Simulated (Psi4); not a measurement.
**BSiH3ClO (SMILES [SiH3]O[B]Cl) at UHF/3-21G**

What is the energy change on altering one bond length of BSiH3ClO at UHF/3-21G? Input form: a Python script.

The results are computed with Psi4 1.11.

2 further runs of the same task are left out: 2 set aside as unsound or not needed.

### 1 The molecule

BSiH3ClO has 7 atoms, charge 0, and is taken as a doublet. SMILES: `[SiH3]O[B]Cl`. The coordinates come from a PBE0-D4/def2-TZVP relaxation. This is one conformer, not always the lowest.

Bond lengths: Si1–O2 1.667 Å, O2–B3 1.324 Å, B3–Cl4 1.747 Å, Si1–H5 1.480 Å, Si1–H6 1.482 Å, Si1–H7 1.480 Å. Angles: Si1–O2–B3 133.9°, O2–B3–Cl4 123.5°, O2–Si1–H5 107.1°, O2–Si1–H6 109.9°, O2–Si1–H7 107.2°, H5–Si1–H6 110.9°, H5–Si1–H7 110.6°, H6–Si1–H7 110.9°.

### 2 The energy at UHF/3-21G

The input, bclh3osi.xyz:

```xyz
7
BClH3OSi
Si    -0.573000     0.775400     0.374800
O      0.044900    -0.648400    -0.233600
B      1.256200    -1.042100    -0.596600
Cl     1.605000    -2.636800    -1.219100
H     -1.201300     0.456800     1.676100
H      0.515600     1.766600     0.541200
H     -1.586300     1.260400    -0.588400
```

The input, job.py:

```python
import psi4

psi4.set_memory('2200 MB')
psi4.set_num_threads(1)
psi4.set_output_file('bclh3osi.out', False)

with open('bclh3osi.xyz') as f:
    atoms = ''.join(f.readlines()[2:])
geom = psi4.geometry('0 2\n' + atoms + 'symmetry c1\nno_reorient\nno_com')

options = {'basis': '3-21G', 'reference': 'uhf', 'puream': True, 'e_convergence': 1e-09, 'd_convergence': 1e-08, 'scf_type': 'pk', 'maxiter': 100}
psi4.set_options(options)

e_tot = psi4.energy('hf', molecule=geom)
print('E =', round(e_tot, 9))
for k, v in sorted(psi4.core.scalar_variables().items()):
    print(f'{k:45s} {v:18.10f}')
```

Started as:

```sh
$ python job.py
```

bclh3osi.out:

```text
[...]
  Running in c1 symmetry.
[...]
  Nuclear repulsion =  174.532067006571879
[...]
  Multiplicity = 2
[...]
  Nalpha       = 24
  Nbeta        = 23
[...]
    Number of basis functions: 50
[...]
   @UHF iter   1:  -845.42263724281418   -7.52544e-01   7.33333e-03 DIIS/ADIIS
[...]
   @UHF iter  14:  -845.49139303033792   -4.54747e-13   2.89408e-09 DIIS
[...]
   @S^2 Observed:                7.543043330E-01
[...]
    Orbital Energies [Eh]
    ---------------------
    Alpha Occupied:
       1A   -104.095561     2A    -68.363252     3A    -20.509225
       4A    -10.493174     5A     -7.957837     6A     -7.952256
       7A     -7.951968     8A     -7.684188     9A     -6.169023
      10A     -4.265127    11A     -4.264835    12A     -4.264680
      13A     -1.402371    14A     -1.122833    15A     -0.828281
      16A     -0.691724    17A     -0.634524    18A     -0.608846
      19A     -0.599936    20A     -0.505489    21A     -0.500915
      22A     -0.473440    23A     -0.461973    24A     -0.348659
    Alpha Virtual:
      25A      0.121076    26A      0.134285    27A      0.204057
[...]
  @UHF Final Energy:  -845.49139303033792
   => Energetics <=
    Nuclear Repulsion Energy =            174.5320670065718787
    One-Electron Energy =               -1516.2610390281474793
    Two-Electron Energy =                 496.2375789912376263
    Total Energy =                       -845.4913930303380312
  UHF NO Occupations:
  HONO-2 :   22  A 1.9991933
  HONO-1 :   23  A 1.9988966
[...]
 Multipole Moments:
 ------------------------------------------------------------------------------------
     Multipole            Electronic (a.u.)      Nuclear  (a.u.)        Total (a.u.)
 ------------------------------------------------------------------------------------
 L = 1.  Multiply by 2.5417464519 to convert [e a0] to [Debye]
 Dipole X            :        -45.1205639           44.6564960           -0.4640679
 Dipole Y            :         78.5522971          -77.2593739            1.2929232
 Dipole Z            :         35.8747515          -35.3386344            0.5361171
 Magnitude           :                                                    1.4745952
[...]
```

The script printed:

```text
E = -845.49139303
CURRENT ENERGY                                   -845.4913930303
CURRENT REFERENCE ENERGY                         -845.4913930303
DD SOLVATION ENERGY                                 0.0000000000
HF KINETIC ENERGY                                 844.6481413399
HF POTENTIAL ENERGY                             -1690.1395343702
HF TOTAL ENERGY                                  -845.4913930303
HF VIRIAL RATIO                                     2.0009983467
NUCLEAR REPULSION ENERGY                          174.5320670066
ONE-ELECTRON ENERGY                             -1516.2610390281
PCM POLARIZATION ENERGY                             0.0000000000
PE ENERGY                                           0.0000000000
SCF ITERATION ENERGY                             -845.4913930303
SCF ITERATIONS                                     14.0000000000
SCF TOTAL ENERGY                                 -845.4913930303
TWO-ELECTRON ENERGY                               496.2375789912
```

Run time: 2.7 s. Hardware: 1 thread of Intel Xeon Platinum 8259CL at 2.50GHz (Skylake/Cascade Lake), shared host; peak memory 0.19 GiB.

### 3 The distorted shape: energy and forces at UHF/3-21G

The input, calc.py:

```python
import psi4

psi4.set_memory(2200000000)
psi4.set_num_threads(1)
psi4.core.set_output_file('run.log', False)

molecule = psi4.geometry("""
0 2
Si    -1.28055968     2.36938397     1.06118704
O     -0.11289791    -0.32120809    -0.08852233
B      2.17612735    -1.06519326    -0.77449291
Cl     3.03301043    -4.98282985    -2.30376512
H     -2.46787460     1.76731723     3.52028765
H      0.77659618     4.24248050     1.37563747
H     -3.19541916     3.28590114    -0.75899716
units bohr
symmetry c1
""")

psi4.set_options({
    'basis': '3-21G',
    'reference': 'uhf',
    'puream': True,
    'e_convergence': 1e-09,
    'd_convergence': 1e-08,
    'scf_type': 'pk',
    'maxiter': 100,
})

result, w = psi4.gradient('scf', return_wfn=True)
psi4.oeprop(w, 'QUADRUPOLE', 'WIBERG_LOWDIN_INDICES', 'MULLIKEN_CHARGES')
print('gradient / Eh bohr^-1')
print(result.np.round(6))
print(f'energy = {w.energy():.10f} Eh')
for k, v in sorted(psi4.core.scalar_variables().items()):
    print(f'{k:45s} {v:18.10f}')
```

Started as:

```sh
$ python calc.py
```

run.log (excerpt; [...] marks lines left out):

```text
[...]
  Running in c1 symmetry.
[...]
  Nuclear repulsion =  161.107110713458866
[...]
  Multiplicity = 2
[...]
  Nalpha       = 24
  Nbeta        = 23
[...]
    Number of basis functions: 50
[...]
   @UHF iter   1:  -845.37057755834530   -1.13497e+00   7.83819e-03 DIIS/ADIIS
[...]
   @UHF iter  15:  -845.46585992774226   -5.79803e-12   9.73307e-09 DIIS
[...]
   @S^2 Observed:                7.790309722E-01
[...]
  @UHF Final Energy:  -845.46585992774226
   => Energetics <=
    Nuclear Repulsion Energy =            161.1071107134588658
    One-Electron Energy =               -1489.5090366698045727
    Two-Electron Energy =                 482.9360660286033067
    Total Energy =                       -845.4658599277422582
  UHF NO Occupations:
  HONO-2 :   22  A 1.9991630
  HONO-1 :   23  A 1.9865628
[...]
  -Total Gradient:
     Atom            X                  Y                   Z
    ------   -----------------  -----------------  -----------------
       1        0.030488628098    -0.026839600539    -0.015027463894
       2       -0.038829575606     0.018756646665     0.013797985782
       3        0.003518618401     0.047840659803     0.016017163532
       4        0.008787059243    -0.038935642889    -0.015249882907
       5       -0.001548452979    -0.001768622467     0.001298928288
       6       -0.000378027076     0.001644961870     0.000665316623
       7       -0.002038250078    -0.000698402431    -0.001502047409
[...]
 Multipole Moments:
 ------------------------------------------------------------------------------------
     Multipole            Electronic (a.u.)      Nuclear  (a.u.)        Total (a.u.)
 ------------------------------------------------------------------------------------
[...]
  Mulliken Charges: (a.u.)
   Center  Symbol    Alpha    Beta     Spin     Total
       1    SI     6.39872  6.40534 -0.00662  1.19594
       2     O     4.42866  4.42790  0.00076 -0.85656
       3     B     2.53039  1.82092  0.70947  0.64870
       4    CL     8.85095  8.54970  0.30125 -0.40065
       5     H     0.59605  0.59727 -0.00122 -0.19331
       6     H     0.59920  0.60158 -0.00238 -0.20079
       7     H     0.59604  0.59729 -0.00125 -0.19333
   Total alpha = 24.00000, Total beta = 23.00000, Total charge = -0.00000
  Wiberg Bond Indices using Orthogonal Lowdin Orbitals:
[...]
```

On the terminal:

```text
gradient / Eh bohr^-1
[[ 0.030489 -0.02684  -0.015027]
 [-0.03883   0.018757  0.013798]
 [ 0.003519  0.047841  0.016017]
 [ 0.008787 -0.038936 -0.01525 ]
 [-0.001548 -0.001769  0.001299]
 [-0.000378  0.001645  0.000665]
 [-0.002038 -0.000698 -0.001502]]
energy = -845.4658599277 Eh
CURRENT ENERGY                                   -845.4658599277
CURRENT REFERENCE ENERGY                         -845.4658599277
DD SOLVATION ENERGY                                 0.0000000000
HF KINETIC ENERGY                                 844.1346497912
HF POTENTIAL ENERGY                             -1689.6005097189
HF TOTAL ENERGY                                  -845.4658599277
HF VIRIAL RATIO                                     2.0015770116
NUCLEAR REPULSION ENERGY                          161.1071107135
ONE-ELECTRON ENERGY                             -1489.5090366698
PCM POLARIZATION ENERGY                             0.0000000000
PE ENERGY                                           0.0000000000
SCF ITERATION ENERGY                             -845.4658599277
SCF ITERATIONS                                     15.0000000000
SCF TOTAL ENERGY                                 -845.4658599277
TWO-ELECTRON ENERGY                               482.9360660286
```

Wall time 3.3 s (1 thread of Intel Xeon Platinum 8259CL at 2.50GHz (Skylake/Cascade Lake), shared host); peak memory 0.19 GiB.

### 4 What came out

Level: UHF/3-21G.

| quantity | value |
| --- | --- |
| first shape: total energy | -845.49139 Eh |
| first shape: dipole moment | 3.75 D |
| first shape: HOMO energy (highest over α and β) | -9.49 eV |
| first shape: LUMO energy (lowest over α and β) | 2.52 eV |
| first shape: ⟨S²⟩ | 0.754 |
| distorted shape: total energy | -845.46586 Eh |
| distorted shape: dipole moment | 6.59 D |
| distorted shape: HOMO energy (highest over α and β) | -10.47 eV |
| distorted shape: LUMO energy (lowest over α and β) | 0.70 eV |
| distorted shape: ⟨S²⟩ | 0.779 |
| distorted shape: largest force on an atom | 2.601 eV/Å |
| energy change with the B3–Cl4 bond stretched from 1.747 to 2.271 Å | 0.695 eV |

In words: With the B3–Cl4 bond stretched from 1.747 to 2.271 Å the energy rises by 0.69 eV (16.0 kcal/mol). The first shape isn't relaxed at this level, so the change isn't measured from a minimum.
